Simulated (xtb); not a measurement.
# SiH2S2F2 (SMILES F[Si](F)(S)S): GFN-FF

Aim: the solvation energy at fixed shape (ALPB, ch2cl2) of SiH2S2F2 at GFN-FF, from 2 runs. 

The calculation is run with xtb 6.7.1.

## Step 1: The structure to begin with

SiH2S2F2 has 7 atoms, charge 0, and is taken as a singlet. SMILES: `F[Si](F)(S)S`. Geometry: relaxed at GFN2-xTB. This is one conformer, not always the lowest.

Bond lengths: F1–Si2 1.584 Å, Si2–F3 1.598 Å, Si2–S4 2.128 Å, Si2–S5 2.127 Å, S4–H6 1.328 Å, S5–H7 1.329 Å. Angles: F1–Si2–F3 103.5°, F1–Si2–S4 108.0°, F1–Si2–S5 107.5°, F3–Si2–S4 109.0°, F3–Si2–S5 109.5°, S4–Si2–S5 118.4°, Si2–S4–H6 95.6°, Si2–S5–H7 95.9°.

## Step 2: A single-point energy at GFN-FF

.CHRG reads:

```
0
```

.UHF reads:

```
0
```

mol.xyz reads:

```xyz
7

F      1.021040    -1.568440     1.051680
Si     0.210410    -0.495910     0.214020
F     -0.740020    -1.387460    -0.711620
S     -0.990700     0.623490     1.567810
S      1.605580     0.551940    -1.002820
H     -1.804050     1.118390     0.641980
H      0.697730     1.157990    -1.761050
```

Command:

```bash
$ xtb mol.xyz --scc --gff > run.log
```

The program printed, cut to the lines that bear on the results:

```text
* xtb version 6.7.1
[...]
         ::                     SUMMARY                     ::
         :::::::::::::::::::::::::::::::::::::::::::::::::::::
         :: total energy              -0.596714957971 Eh    ::
         :: gradient norm              0.024488452201 Eh/a0 ::
         ::.................................................::
         :: bond energy               -0.581213223384 Eh    ::
         :: angle energy               0.008295475639 Eh    ::
         :: torsion energy             0.000033619670 Eh    ::
         :: repulsion energy           0.043553240025 Eh    ::
         :: electrostat energy        -0.063500822572 Eh    ::
         :: dispersion energy         -0.003820915614 Eh    ::
         :: HB energy                 -0.000000052796 Eh    ::
         :: XB energy                  0.000000000000 Eh    ::
         :: bonded atm energy         -0.000062278939 Eh    ::
         :: external energy            0.000000000000 Eh    ::
         :: add. restraining           0.000000000000 Eh    ::
         :: total charge               0.000000000000 e     ::
[...]
molecular dipole:
                 x           y           z       tot (Debye)
 q only:       -0.277       1.470      -0.302       3.878
           -------------------------------------------------
          | TOTAL ENERGY               -0.596714957971 Eh   |
          | GRADIENT NORM               0.024488452201 Eh/α |
           -------------------------------------------------
########################################################################
[WARNING] Runtime exception occurred
-1- gfnff_setup: Could not read topology file.
########################################################################
[...]
```

Standard error:

```text
normal termination of xtb
```

Run time: 0.026 s. Hardware: 1 thread of Intel Xeon 6975P-C (Granite Rapids), shared host.

## Step 3: A single-point energy at GFN-FF (ALPB ch2cl2)

geom.xyz reads:

```xyz
7
F2H2S2Si
F      1.02104000    -1.56844000     1.05168000
Si     0.21041000    -0.49591000     0.21402000
F     -0.74002000    -1.38746000    -0.71162000
S     -0.99070000     0.62349000     1.56781000
S      1.60558000     0.55194000    -1.00282000
H     -1.80405000     1.11839000     0.64198000
H      0.69773000     1.15799000    -1.76105000
```

Command:

```bash
$ xtb geom.xyz --alpb ch2cl2 --gff > out.txt
```

The program printed, cut to the lines that bear on the results:

```text
* xtb version 6.7.1
[...]
      * Solvation model:               ALPB
        Solvent                        ch2cl2
[...]
        Solvent mass                       8.4930E+01 g/mol
[...]
         ::                     SUMMARY                     ::
         :::::::::::::::::::::::::::::::::::::::::::::::::::::
         :: total energy              -0.606287401110 Eh    ::
         :: total w/o Gsolv           -0.596322174730 Eh    ::
         :: total w/o Gsasa/hb        -0.599978190804 Eh    ::
         :: gradient norm              0.025986293891 Eh/a0 ::
         ::.................................................::
         :: bond energy               -0.581213223384 Eh    ::
         :: angle energy               0.008295475639 Eh    ::
         :: torsion energy             0.000033619670 Eh    ::
         :: repulsion energy           0.043553240025 Eh    ::
         :: electrostat energy        -0.063108039331 Eh    ::
         :: dispersion energy         -0.003820915614 Eh    ::
         :: HB energy                 -0.000000052796 Eh    ::
         :: XB energy                  0.000000000000 Eh    ::
         :: bonded atm energy         -0.000062278939 Eh    ::
         :: external energy            0.000000000000 Eh    ::
[...]
molecular dipole:
                 x           y           z       tot (Debye)
 q only:       -0.306       1.652      -0.335       4.355
           -------------------------------------------------
          | TOTAL ENERGY               -0.606287401110 Eh   |
          | GRADIENT NORM               0.025986293891 Eh/α |
           -------------------------------------------------
########################################################################
[WARNING] Runtime exception occurred
-1- gfnff_setup: Could not read topology file.
########################################################################
[...]
```

Standard error:

```text
normal termination of xtb
```

Run time: 0.021 s. Hardware: 1 thread of Intel Xeon 6975P-C (Granite Rapids), shared host.

## Step 4: What came out

Level: GFN-FF.

```
                                         quantity          value
        gas phase: steric energy (arbitrary zero)    -0.59671 Eh
   gas phase: dipole moment (from atomic charges)         3.88 D
                     gas phase: dispersion energy  -10.03 kJ/mol
     ALPB, ch2cl2: steric energy (arbitrary zero)    -0.60629 Eh
ALPB, ch2cl2: dipole moment (from atomic charges)         4.36 D
                  ALPB, ch2cl2: dispersion energy  -10.03 kJ/mol
         ALPB, ch2cl2: solvent term in the energy   -26.2 kJ/mol
 energy change from gas to solvent at fixed shape      -0.260 eV
```

The solvent model (ALPB, ch2cl2) lowers the energy by 0.26 eV (−25.1 kJ/mol) at the same shape.
